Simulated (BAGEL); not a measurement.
**CBr3Cl (tribromochloromethane) at RI-MP2/cc-pVDZ (density fitting with cc-pvqz-jkfit)**

Aim: the energy change on altering one bond length of CBr3Cl (tribromochloromethane) at RI-MP2/cc-pVDZ (density fitting with cc-pvqz-jkfit), from 2 runs. 

The results are computed with BAGEL 1.2.2.

1 further run of the same task is left out (set aside as unsound or not needed). Runs told in other sessions of the task aren't counted.

## (1) The structure to begin with

CBr3Cl has 5 atoms, charge 0, and is taken as a singlet. SMILES: `ClC(Br)(Br)Br`. Geometry: relaxed at PBE0-D4/def2-TZVP.

Bond lengths: Cl1–C2 1.752 Å, C2–Br3 1.936 Å, C2–Br4 1.936 Å, C2–Br5 1.936 Å. Angles: Cl1–C2–Br3 109.6°, Cl1–C2–Br4 109.6°, Cl1–C2–Br5 109.6°, Br3–C2–Br4 109.3°, Br3–C2–Br5 109.3°, Br4–C2–Br5 109.3°.

## (2) The energy at RI-MP2/cc-pVDZ (density fitting with cc-pvqz-jkfit)

The input, input.json:

```json
{ "bagel": [

{
  "title": "molecule",
  "basis": "cc-pvdz.json",
  "df_basis": "cc-pvqz-jkfit",
  "angstrom": true,
  "geometry": [
    { "atom": "Cl", "xyz": [       0.502940,      -0.962520,       1.425130 ] },
    { "atom": "C", "xyz": [       0.011270,      -0.021520,       0.031890 ] },
    { "atom": "Br", "xyz": [      -1.502860,       1.091010,       0.499540 ] },
    { "atom": "Br", "xyz": [      -0.489600,      -1.210140,      -1.412170 ] },
    { "atom": "Br", "xyz": [       1.478250,       1.103170,      -0.544380 ] }
  ]
},

{
  "title": "hf"
},

{
  "title": "mp2",
  "ncore": 33
}

]}
```

The basis set cc-pVDZ is read from a file made from the Basis Set Exchange's data (not shown).

Run with:

```
$ BAGEL_NUM_THREADS=1 BAGEL input.json > input.out
```

Standard output:

```text
* using 1 threads per process

  ===============================================================
  ===============================================================

  *** Geometry ***

  { "atom" : "Cl", "xyz" : [      0.950419,     -1.818899,      2.693105 ] },
  { "atom" : "C", "xyz" : [      0.021297,     -0.040667,      0.060263 ] },
  { "atom" : "Br", "xyz" : [     -2.839994,      2.061710,      0.943994 ] },
  { "atom" : "Br", "xyz" : [     -0.925210,     -2.286833,     -2.668615 ] },
  { "atom" : "Br", "xyz" : [      2.793488,      2.084689,     -1.028729 ] },

  Number of auxiliary basis functions:      908

  Since a DF basis is specified, we compute 2- and 3-index integrals:
    o Being stored without compression. Storage requirement is 0.093 GB

  Number of basis functions:      113
  Number of electrons      :      128

    * METHOD: MOLECULE                             1.23

  *** RHF ***

  === Nuclear Repulsion ===
  1131.8624050434

      * DIIS with orbital gradients will be used.

  === RHF iteration (cc-pvdz.json) ===
      0      -8214.33606158          0.01063464           0.71
      1      -8214.36360358          0.01028484           0.71
      2      -8214.47390047          0.00101321           0.71
      3      -8214.47630402          0.00020163           0.71
      4      -8214.47643752          0.00006690           0.71
      5      -8214.47644893          0.00001952           0.71
      6      -8214.47644956          0.00000459           0.72
      7      -8214.47644961          0.00000098           0.73
      8      -8214.47644961          0.00000026           0.73
      9      -8214.47644961          0.00000010           0.73
     10      -8214.47644961          0.00000004           0.72
     11      -8214.47644961          0.00000001           0.72
    * SCF iteration converged.

    * Permanent dipole moment:
           (    0.019050,    -0.036492,     0.054012) a.u.

    * METHOD: HF                                   9.46

  *** RHF ***

  === Nuclear Repulsion ===
  1131.8624050434

      * DIIS with orbital gradients will be used.

  === RHF iteration (cc-pvdz.json) ===
      0      -8214.47644961          0.00000000           0.72
    * SCF iteration converged.

    * Permanent dipole moment:
           (    0.019051,    -0.036493,     0.054013) a.u.

  === DF-MP2 calculation ===

    * freezing 33 orbitals
    * 3-index integral transformation done
    * assembly done

      MP2 correlation energy:   -0.6729827308      0.29

      MP2 total energy:       -8215.1494323401

    * METHOD: MP2                                  1.76

  ===============================================================
```

It took 13 s on 1 thread of Arm Neoverse V1, shared host; peak memory 0.4 GiB.

## (3) The distorted shape at the same level

The input, calc.json:

```json
{ "bagel" : [

{
  "title" : "molecule",
  "basis" : "cc-pvdz.json",
  "df_basis" : "cc-pvqz-jkfit",
  "angstrom" : "true",
  "geometry" : [
    { "atom" : "Cl", "xyz" : [       0.653200,      -0.605936,       1.858346 ] },
    { "atom" : "C", "xyz" : [       0.161530,       0.335064,       0.465106 ] },
    { "atom" : "Br", "xyz" : [      -1.352600,       1.447594,       0.932756 ] },
    { "atom" : "Br", "xyz" : [      -0.489600,      -1.210140,      -1.412170 ] },
    { "atom" : "Br", "xyz" : [       1.628510,       1.459754,      -0.111164 ] }
  ]
},

{
  "title" : "hf"
},

{
  "title" : "mp2",
  "ncore" : 33
}

]}
```

The basis set cc-pVDZ is read from a file made from the Basis Set Exchange's data (not shown).

Run with:

```
$ BAGEL_NUM_THREADS=1 BAGEL calc.json > calc.out
```

Standard output:

```text
* using 1 threads per process

  ===============================================================
  ===============================================================

  *** Geometry ***

  { "atom" : "Cl", "xyz" : [      1.234369,     -1.145053,      3.511765 ] },
  { "atom" : "C", "xyz" : [      0.305247,      0.633179,      0.878923 ] },
  { "atom" : "Br", "xyz" : [     -2.556044,      2.735556,      1.762653 ] },
  { "atom" : "Br", "xyz" : [     -0.925210,     -2.286833,     -2.668615 ] },
  { "atom" : "Br", "xyz" : [      3.077438,      2.758535,     -0.210070 ] },

  Number of auxiliary basis functions:      908

  Since a DF basis is specified, we compute 2- and 3-index integrals:
    o Being stored without compression. Storage requirement is 0.093 GB

  Number of basis functions:      113
  Number of electrons      :      128

    * METHOD: MOLECULE                             1.23

  *** RHF ***

  === Nuclear Repulsion ===
  1048.7003171500

      * DIIS with orbital gradients will be used.

  === RHF iteration (cc-pvdz.json) ===
      0      -8214.23652901          0.01175249           0.71
      1      -8214.22013651          0.01339906           0.72
      2      -8214.42138874          0.00105827           0.72
      3      -8214.42456430          0.00027759           0.72
      4      -8214.42485631          0.00010741           0.71
      5      -8214.42489593          0.00003565           0.72
      6      -8214.42489997          0.00000876           0.72
      7      -8214.42490027          0.00000388           0.72
      8      -8214.42490035          0.00000135           0.72
      9      -8214.42490037          0.00000062           0.72
     10      -8214.42490037          0.00000029           0.72
     11      -8214.42490037          0.00000012           0.72
     12      -8214.42490037          0.00000005           0.72
     13      -8214.42490037          0.00000002           0.72
     14      -8214.42490037          0.00000001           0.71
    * SCF iteration converged.

    * Permanent dipole moment:
           (   -0.211330,    -0.628411,    -0.610746) a.u.

    * METHOD: HF                                  11.60

  *** RHF ***

  === Nuclear Repulsion ===
  1048.7003171500

      * DIIS with orbital gradients will be used.

  === RHF iteration (cc-pvdz.json) ===
      0      -8214.42490037          0.00000000           0.71
    * SCF iteration converged.

    * Permanent dipole moment:
           (   -0.211330,    -0.628412,    -0.610746) a.u.

  === DF-MP2 calculation ===

    * freezing 33 orbitals
    * 3-index integral transformation done
    * assembly done

      MP2 correlation energy:   -0.6833875781      0.28

      MP2 total energy:       -8215.1082879504

    * METHOD: MP2                                  1.73

  ===============================================================
```

It took 15 s on 1 thread of Arm Neoverse V1, shared host; peak memory 0.4 GiB.

## (4) Outcome

At RI-MP2/cc-pVDZ (density fitting with cc-pvqz-jkfit), 33 core orbitals frozen:

```
                                                          quantity           value
                                         first shape: total energy  -8215.14943 Eh
         first shape: correlation energy (33 core orbitals frozen)      -673.0 mEh
                                     distorted shape: total energy  -8215.10829 Eh
     distorted shape: correlation energy (33 core orbitals frozen)      -683.4 mEh
energy change with the C2–Br4 bond stretched from 1.936 to 2.517 Å        1.120 eV
```

In words: With the C2–Br4 bond stretched from 1.936 to 2.517 Å the energy rises by 1.12 eV (108 kJ/mol). The first shape isn't relaxed at this level, so the change isn't measured from a minimum.
